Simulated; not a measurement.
# AlClFH3O2: two geometries relaxed, part 3 of 4

Are the two ends of the reaction (ligand exchange) separate minima, and which lies lower? Each is relaxed from a guess. Meant to form: Al1–O6, H8–Cl2; to break: Al1–Cl2, H8–O6. The start is a guess near the saddle point, from which both ends are pulled out.

RKS PBE0/6-31G*.

## (6) A restrained relaxation towards end B

Springs on the bonds that form and break draw the guess towards this end; the thresholds are loose.

input.yaml

```yaml
crystal:
  periodic: [false, false, false]
  atoms:
    - { symbol: Al, position_ang: [0.0, 0.0, 0.0] }
    - { symbol: Cl, position_ang: [0.0, 0.0, 2.58] }
    - { symbol: O, position_ang: [1.5415, 0.0, -0.89] }
    - { symbol: H, position_ang: [1.8414, -0.9519, -1.0449] }
    - { symbol: F, position_ang: [-1.4635, 0.0, -0.845] }
    - { symbol: O, position_ang: [0.0932, 1.9717, 0.6559] }
    - { symbol: H, position_ang: [0.4919, 2.0, 1.5834] }
    - { symbol: H, position_ang: [0.0666, 1.4096, 1.8287] }
basis:
  gaussian: { orbitals: "6-31G*" }
hamiltonian:
  xc: pbe0
relax:
  f_tol: 0.15
  max_steps: 25
  restrain:
    - { distance: [0, 5], at: 1.78, k: 30.0 }
    - { distance: [7, 1], at: 1.37, k: 30.0 }
    - { distance: [0, 1], at: 3.43, k: 30.0 }
    - { distance: [7, 5], at: 2.21, k: 30.0 }
```

Started as:

```
$ dft run input.yaml --threads 2 --pin off --max-ram 3072MiB --backend cpu --events-out ev --progress --plain --runs-dir out
```

The program printed:

```text
Warning: RAYON_NUM_THREADS=2 ignored (pool sized by the plan → 2); use --threads N
The last accepted step is kept in <dir> (removed where the run ends without a failure and the disk answers)
Engine: dft, x86_64-unknown-linux-gnu
Functional definition: PBE0
  parameter a = 0.25
  parameter kappa = 0.804
  parameter beta = 0.06672455060314922
  exchange = (1 - a)*pbe_x(kappa = kappa, mu = beta*pi^2/3) + a*exact_x
  correlation = pbe_c(beta = beta)
863 factors; integrals over basis functions are off by at most 5.1e-4 eV
mean field evaluation 1: about -25956.0077 eV, gradient 7.2e1 eV
mean field evaluation 2: about -25924.7049 eV, gradient 1.4e2 eV
mean field evaluation 4: about -25965.0800 eV, gradient 9.1e0 eV
mean field evaluation 8: about -25965.2272 eV, gradient 5.8e-1 eV
mean field evaluation 16: about -25965.2280 eV, gradient 7.0e-5 eV
mean field -25965.22798056 eV, -954.2045284220 hartree, gradient 7.0e-5 eV, S^2 0.000000; 0 other end points of the search recorded, 0 dependent functions left out
the calculation of the forces begins
reference -25965.22801537 eV, -954.2045297013 hartree; 29, 29 occupied and 60, 60 virtual orbitals, 863 factors
relax step   1: F+E_penalty+E_count = -25965.22798056 eV  Δ(F+E_penalty+E_count) = +0.000e0 eV  max|allowed force component| = 5.726e0 eV/Å  E_restraint = 25.37150929 eV  max|allowed force component, restraints' pulls added| = 2.872e1 eV/Å  Δτ_max = 0.0000 Å  (27 SCF iters, accepted)
  distance Al 0 - O 5 = 2.0800 Å
  distance H 7 - Cl 1 = 1.5987 Å
  distance Al 0 - Cl 1 = 2.5800 Å
  distance H 7 - O 5 = 1.3008 Å
these checks for a lower state are left out or cut short: starts, cluster_reference, orbital_swaps, neighbouring_geometries, increment
863 factors; integrals over basis functions are off by at most 5.5e-4 eV
mean field -25966.21578752 eV, -954.2408296580 hartree, gradient 8.8e-5 eV, S^2 0.000000; 0 other end points of the search recorded, 0 dependent functions left out
the calculation of the forces begins
reference -25966.21582267 eV, -954.2408309501 hartree; 29, 29 occupied and 60, 60 virtual orbitals, 863 factors
relax step   2: F+E_penalty+E_count = -25966.21578752 eV  Δ(F+E_penalty+E_count) = -9.878e-1 eV  max|allowed force component| = 4.177e0 eV/Å  E_restraint = 10.25313149 eV  max|allowed force component, restraints' pulls added| = 2.010e1 eV/Å  Δτ_max = 0.1978 Å  (32 SCF iters, accepted)
  distance Al 0 - O 5 = 1.9677 Å
  distance H 7 - Cl 1 = 1.5005 Å
  distance Al 0 - Cl 1 = 2.9265 Å
  distance H 7 - O 5 = 1.5954 Å
these checks for a lower state are left out or cut short: starts, cluster_reference, orbital_swaps, neighbouring_geometries, increment
863 factors; integrals over basis functions are off by at most 6.6e-4 eV
mean field -25966.98886229 eV, -954.2692396319 hartree, gradient 2.6e-5 eV, S^2 0.000000; 0 other end points of the search recorded, 0 dependent functions left out
the calculation of the forces begins
reference -25966.98889781 eV, -954.2692409373 hartree; 29, 29 occupied and 60, 60 virtual orbitals, 863 factors
relax step   3: F+E_penalty+E_count = -25966.98886229 eV  Δ(F+E_penalty+E_count) = -7.731e-1 eV  max|allowed force component| = 4.646e0 eV/Å  E_restraint = 2.86900935 eV  max|allowed force component, restraints' pulls added| = 1.028e1 eV/Å  Δτ_max = 0.1948 Å  (30 SCF iters, accepted)
  distance Al 0 - O 5 = 1.8719 Å
  distance H 7 - Cl 1 = 1.3857 Å
  distance Al 0 - Cl 1 = 3.1512 Å
  distance H 7 - O 5 = 1.8862 Å
these checks for a lower state are left out or cut short: starts, cluster_reference, orbital_swaps, neighbouring_geometries, increment
863 factors; integrals over basis functions are off by at most 6.8e-4 eV
mean field evaluation 32: about -25968.0062 eV, gradient 6.1e-1 eV
mean field -25968.02452648 eV, -954.3072995891 hartree, gradient 7.6e-6 eV, S^2 0.000000; 0 other end points of the search recorded, 0 dependent functions left out
the calculation of the forces begins
reference -25968.02456241 eV, -954.3073009095 hartree; 29, 29 occupied and 60, 60 virtual orbitals, 863 factors
relax step   4: F+E_penalty+E_count = -25968.02452648 eV  Δ(F+E_penalty+E_count) = -1.036e0 eV  max|allowed force component| = 2.232e0 eV/Å  E_restraint = 0.18715167 eV  max|allowed force component, restraints' pulls added| = 2.270e0 eV/Å  Δτ_max = 0.1948 Å  (35 SCF iters, accepted)
  distance Al 0 - O 5 = 1.7756 Å
  distance H 7 - Cl 1 = 1.3157 Å
  distance Al 0 - Cl 1 = 3.3815 Å
  distance H 7 - O 5 = 2.1254 Å
these checks for a lower state are left out or cut short: starts, cluster_reference, orbital_swaps, neighbouring_geometries, increment
863 factors; integrals over basis functions are off by at most 7.4e-4 eV
mean field -25968.41020218 eV, -954.3214729096 hartree, gradient 8.1e-6 eV, S^2 0.000000; 0 other end points of the search recorded, 0 dependent functions left out
the calculation of the forces begins
reference -25968.41023796 eV, -954.3214742243 hartree; 29, 29 occupied and 60, 60 virtual orbitals, 863 factors
relax step   5: F+E_penalty+E_count = -25968.41020218 eV  Δ(F+E_penalty+E_count) = -3.857e-1 eV  max|allowed force component| = 1.253e0 eV/Å  E_restraint = 0.02924240 eV  max|allowed force component, restraints' pulls added| = 1.303e0 eV/Å  Δτ_max = 0.1946 Å  (29 SCF iters, accepted)
  distance Al 0 - O 5 = 1.7539 Å
  distance H 7 - Cl 1 = 1.3376 Å
  distance Al 0 - Cl 1 = 3.4444 Å
  distance H 7 - O 5 = 2.2134 Å
these checks for a lower state are left out or cut short: starts, cluster_reference, orbital_swaps, neighbouring_geometries, increment
863 factors; integrals over basis functions are off by at most 7.3e-4 eV
mean field -25968.60518776 eV, -954.3286384974 hartree, gradient 1.8e-5 eV, S^2 0.000000; 0 other end points of the search recorded, 0 dependent functions left out
the calculation of the forces begins
reference -25968.60522361 eV, -954.3286398148 hartree; 29, 29 occupied and 60, 60 virtual orbitals, 863 factors
relax step   6: F+E_penalty+E_count = -25968.60518776 eV  Δ(F+E_penalty+E_count) = -1.950e-1 eV  max|allowed force component| = 1.347e0 eV/Å  E_restraint = 0.01787330 eV  max|allowed force component, restraints' pulls added| = 1.303e0 eV/Å  Δτ_max = 0.1949 Å  (29 SCF iters, accepted)
  distance Al 0 - O 5 = 1.7542 Å
  distance H 7 - Cl 1 = 1.3482 Å
  distance Al 0 - Cl 1 = 3.4367 Å
  distance H 7 - O 5 = 2.2120 Å
these checks for a lower state are left out or cut short: starts, cluster_reference, orbital_swaps, neighbouring_geometries, increment
863 factors; integrals over basis functions are off by at most 6.9e-4 eV
mean field -25968.78817253 eV, -954.3353630638 hartree, gradient 1.9e-5 eV, S^2 0.000000; 0 other end points of the search recorded, 0 dependent functions left out
the calculation of the forces begins
reference -25968.78820857 eV, -954.3353643881 hartree; 29, 29 occupied and 60, 60 virtual orbitals, 863 factors
relax step   7: F+E_penalty+E_count = -25968.78817253 eV  Δ(F+E_penalty+E_count) = -1.830e-1 eV  max|allowed force component| = 9.401e-1 eV/Å  E_restraint = 0.03551727 eV  max|allowed force component, restraints' pulls added| = 3.376e-1 eV/Å  Δτ_max = 0.2000 Å  (29 SCF iters, accepted)
  distance Al 0 - O 5 = 1.7494 Å
  distance H 7 - Cl 1 = 1.3346 Å
  distance Al 0 - Cl 1 = 3.4349 Å
  distance H 7 - O 5 = 2.1976 Å
these checks for a lower state are left out or cut short: starts, cluster_reference, orbital_swaps, neighbouring_geometries, increment
863 factors; integrals over basis functions are off by at most 7.5e-4 eV
mean field evaluation 64: about -25968.8174 eV, gradient 1.6e-4 eV
mean field -25968.81740411 eV, -954.3364373044 hartree, gradient 2.1e-5 eV, S^2 0.000000; 0 other end points of the search recorded, 0 dependent functions left out
the calculation of the forces begins
reference -25968.81744013 eV, -954.3364386282 hartree; 29, 29 occupied and 60, 60 virtual orbitals, 863 factors
relax step   8: F+E_penalty+E_count = -25968.81740411 eV  Δ(F+E_penalty+E_count) = -2.923e-2 eV  max|allowed force component| = 9.460e-1 eV/Å  E_restraint = 0.03685625 eV  max|allowed force component, restraints' pulls added| = 1.484e-1 eV/Å  Δτ_max = 0.1088 Å  (28 SCF iters, accepted)
  distance Al 0 - O 5 = 1.7495 Å
  distance H 7 - Cl 1 = 1.3324 Å
  distance Al 0 - Cl 1 = 3.4302 Å
  distance H 7 - O 5 = 2.1995 Å
these checks for a lower state are left out or cut short: starts, cluster_reference, orbital_swaps, neighbouring_geometries, increment
863 factors; integrals over basis functions are off by at most 8.0e-4 eV
mean field -25968.79211587 eV, -954.3355079787 hartree, gradient 2.4e-5 eV, S^2 0.000000; 0 other end points of the search recorded, 0 dependent functions left out
the calculation of the forces begins
reference -25968.79215182 eV, -954.3355092997 hartree; 29, 29 occupied and 60, 60 virtual orbitals, 863 factors
relax step   9: F+E_penalty+E_count = -25968.79211587 eV  Δ(F+E_penalty+E_count) = +2.529e-2 eV  max|allowed force component| = 1.311e0 eV/Å  E_restraint = 0.01959251 eV  max|allowed force component, restraints' pulls added| = 1.202e0 eV/Å  Δτ_max = 0.1945 Å  (28 SCF iters, rejected (line search))
  distance Al 0 - O 5 = 1.7516 Å
  distance H 7 - Cl 1 = 1.3488 Å
  distance Al 0 - Cl 1 = 3.4294 Å
  distance H 7 - O 5 = 2.2030 Å
these checks for a lower state are left out or cut short: starts, cluster_reference, orbital_swaps, neighbouring_geometries, increment
863 factors; integrals over basis functions are off by at most 7.6e-4 eV
mean field -25968.82675291 eV, -954.3367808664 hartree, gradient 1.2e-5 eV, S^2 0.000000; 0 other end points of the search recorded, 0 dependent functions left out
the calculation of the forces begins
reference -25968.82678882 eV, -954.3367821863 hartree; 29, 29 occupied and 60, 60 virtual orbitals, 863 factors
relax step  10: F+E_penalty+E_count = -25968.82675291 eV  Δ(F+E_penalty+E_count) = -9.349e-3 eV  max|allowed force component| = 1.028e0 eV/Å  E_restraint = 0.03172255 eV  max|allowed force component, restraints' pulls added| = 3.854e-1 eV/Å  Δτ_max = 0.0948 Å  (28 SCF iters, accepted)
  distance Al 0 - O 5 = 1.7508 Å
  distance H 7 - Cl 1 = 1.3354 Å
  distance Al 0 - Cl 1 = 3.4267 Å
  distance H 7 - O 5 = 2.2026 Å
these checks for a lower state are left out or cut short: starts, cluster_reference, orbital_swaps, neighbouring_geometries, increment
863 factors; integrals over basis functions are off by at most 7.6e-4 eV
mean field -25968.82997607 eV, -954.3368993155 hartree, gradient 7.6e-6 eV, S^2 0.000000; 0 other end points of the search recorded, 0 dependent functions left out
the calculation of the forces begins
reference -25968.83001199 eV, -954.3369006355 hartree; 29, 29 occupied and 60, 60 virtual orbitals, 863 factors
relax step  11: F+E_penalty+E_count = -25968.82997607 eV  Δ(F+E_penalty+E_count) = -3.223e-3 eV  max|allowed force component| = 1.018e0 eV/Å  E_restraint = 0.03196423 eV  max|allowed force component, restraints' pulls added| = 2.611e-1 eV/Å  Δτ_max = 0.0316 Å  (30 SCF iters, accepted)
  distance Al 0 - O 5 = 1.7511 Å
  distance H 7 - Cl 1 = 1.3349 Å
  distance Al 0 - Cl 1 = 3.4267 Å
  distance H 7 - O 5 = 2.2028 Å
these checks for a lower state are left out or cut short: starts, cluster_reference, orbital_swaps, neighbouring_geometries, increment
863 factors; integrals over basis functions are off by at most 8.2e-4 eV
mean field -25968.81110847 eV, -954.3362059439 hartree, gradient 1.8e-5 eV, S^2 0.000000; 0 other end points of the search recorded, 0 dependent functions left out
the calculation of the forces begins
reference -25968.81114433 eV, -954.3362072616 hartree; 29, 29 occupied and 60, 60 virtual orbitals, 863 factors
relax step  12: F+E_penalty+E_count = -25968.81110847 eV  Δ(F+E_penalty+E_count) = +1.887e-2 eV  max|allowed force component| = 1.401e0 eV/Å  E_restraint = 0.01741791 eV  max|allowed force component, restraints' pulls added| = 8.659e-1 eV/Å  Δτ_max = 0.1320 Å  (28 SCF iters, rejected (line search))
  distance Al 0 - O 5 = 1.7519 Å
  distance H 7 - Cl 1 = 1.3511 Å
  distance Al 0 - Cl 1 = 3.4292 Å
  distance H 7 - O 5 = 2.2064 Å
these checks for a lower state are left out or cut short: starts, cluster_reference, orbital_swaps, neighbouring_geometries, increment
863 factors; integrals over basis functions are off by at most 7.9e-4 eV
mean field evaluation 96: about -25968.8247 eV, gradient 8.0e-2 eV
mean field -25968.83897649 eV, -954.3372300749 hartree, gradient 1.4e-5 eV, S^2 0.000000; 0 other end points of the search recorded, 0 dependent functions left out
the calculation of the forces begins
reference -25968.83901235 eV, -954.3372313924 hartree; 29, 29 occupied and 60, 60 virtual orbitals, 863 factors
relax step  13: F+E_penalty+E_count = -25968.83897649 eV  Δ(F+E_penalty+E_count) = -9.000e-3 eV  max|allowed force component| = 1.028e0 eV/Å  E_restraint = 0.03325923 eV  max|allowed force component, restraints' pulls added| = 1.827e-2 eV/Å  Δτ_max = 0.0660 Å  (28 SCF iters, accepted)
  distance Al 0 - O 5 = 1.7503 Å
  distance H 7 - Cl 1 = 1.3343 Å
  distance Al 0 - Cl 1 = 3.4266 Å
  distance H 7 - O 5 = 2.2030 Å
863 factors; integrals over basis functions are off by at most 7.9e-4 eV
mean field -25968.83897649 eV, -954.3372300749 hartree, gradient 1.4e-5 eV, S^2 0.000000; 1 other end points of the search recorded, 0 dependent functions left out
the calculation of the forces begins
reference -25968.83901235 eV, -954.3372313924 hartree; 29, 29 occupied and 60, 60 virtual orbitals, 863 factors
Total energy: -25968.83901235 eV, -954.3372313924 hartree
Atom 0 at     0.122636     0.471688    -0.286468 Å, force    -0.017368     0.732546     0.553761 eV/Å
Atom 1 at    -0.229502    -0.204084     3.054357 Å, force    -0.103158     1.027708    -0.489675 eV/Å
Atom 2 at     1.626521    -0.075788    -0.848225 Å, force    -0.013255    -0.014437     0.000417 eV/Å
Atom 3 at     1.717966    -0.922233    -1.295756 Å, force    -0.007008     0.010587    -0.003233 eV/Å
Atom 4 at    -1.307653    -0.249386    -0.658679 Å, force     0.012226    -0.006082    -0.008706 eV/Å
Atom 5 at     0.073021     1.967866     0.620502 Å, force    -0.030332    -0.832492    -0.269132 eV/Å
Atom 6 at     0.925467     2.409659     0.714694 Å, force     0.004269     0.002779    -0.004938 eV/Å
Atom 7 at    -0.357355     1.031678     2.567674 Å, force     0.154625    -0.920609     0.221507 eV/Å
Dipole moment:     0.380313     0.118410    -0.242075 e Å
```

It took 97 s on 2 threads of AMD EPYC, shared host; peak memory 0.2 GiB.

Relaxation path:

| step | energy from step 1 (eV) | largest force component (eV/Å) |
| --- | --- | --- |
| 1 | 0.0000 | 5.7260 |
| 2 | -0.9878 | 4.1774 |
| 3 | -1.7609 | 4.6464 |
| 4 | -2.7965 | 2.2319 |
| 5 | -3.1822 | 1.2526 |
| 6 | -3.3772 | 1.3471 |
| 7 | -3.5602 | 0.9401 |
| 8 | -3.5894 | 0.9460 |
| 9x | -3.5641 | 1.3110 |
| 10 | -3.5988 | 1.0276 |
| 11 | -3.6020 | 1.0178 |
| 12x | -3.5831 | 1.4007 |
| 13 | -3.6110 | 1.0277 |

Step 1 is the start. 2 steps were tried and not accepted (marked x). Energies and forces in the table leave out the springs, which the log lists apart; the run stops on the force with the springs' pull added.

After: Bond lengths: Al1–O3 1.696 Å, O3–H4 0.962 Å, Al1–F5 1.644 Å, Al1–O6 1.750 Å, O6–H7 0.965 Å, Cl2–H8 1.334 Å. Angles: Al1–O3–H4 121.5°, O3–Al1–F5 123.7°, O3–Al1–O6 118.2°, F5–Al1–O6 117.9°, Al1–O6–H7 114.6°.

Pairs that crossed the distance rule for bonds on the way: came closer Cl2–H8; moved apart Al1–Cl2, H7–H8.

## (7) Relaxing end B

It starts where the restrained run ended.

input.yaml

```yaml
crystal:
  periodic: [false, false, false]
  atoms:
    - { symbol: Al, position_ang: [0.122636, 0.471688, -0.286468] }
    - { symbol: Cl, position_ang: [-0.229502, -0.204084, 3.054357] }
    - { symbol: O, position_ang: [1.626521, -0.075788, -0.848225] }
    - { symbol: H, position_ang: [1.717966, -0.922233, -1.295756] }
    - { symbol: F, position_ang: [-1.307653, -0.249386, -0.658679] }
    - { symbol: O, position_ang: [0.073021, 1.967866, 0.620502] }
    - { symbol: H, position_ang: [0.925467, 2.409659, 0.714694] }
    - { symbol: H, position_ang: [-0.357355, 1.031678, 2.567674] }
basis:
  gaussian: { orbitals: "6-31G*" }
hamiltonian:
  xc: pbe0
relax:
  f_tol: 0.03
  max_steps: 50
```

Started as:

```
$ dft run input.yaml --threads 2 --pin off --max-ram 3072MiB --backend cpu --events-out ev --progress --plain --runs-dir out
```

The program printed (excerpt; [...] marks lines left out):

```text
Warning: RAYON_NUM_THREADS=2 ignored (pool sized by the plan → 2); use --threads N
[...]
Functional definition: PBE0
[...]
865 factors; integrals over basis functions are off by at most 3.2e-4 eV
[...]
mean field -25968.83897911 eV, -954.3372301712 hartree, gradient 3.2e-5 eV, S^2 0.000000; 0 other end points of the search recorded, 0 dependent functions left out
[...]
reference -25968.83901491 eV, -954.3372314865 hartree; 29, 29 occupied and 60, 60 virtual orbitals, 865 factors
[...]
relax step  10: F+E_penalty+E_count = -25969.92478298 eV  Δ(F+E_penalty+E_count) = -4.273e-1 eV  max|allowed force component| = 1.616e0 eV/Å  Δτ_max = 0.1929 Å  (27 SCF iters, accepted)
[...]
relax step  13: F+E_penalty+E_count = -25970.35647722 eV  Δ(F+E_penalty+E_count) = -6.791e-2 eV  max|allowed force component| = 7.431e-1 eV/Å  Δτ_max = 0.1998 Å  (27 SCF iters, accepted)
[...]
relax step  14: F+E_penalty+E_count = -25970.37305438 eV  Δ(F+E_penalty+E_count) = -1.658e-2 eV  max|allowed force component| = 4.688e-1 eV/Å  Δτ_max = 0.1372 Å  (29 SCF iters, accepted)
[...]
```

(Continued in part 4 of 4.)
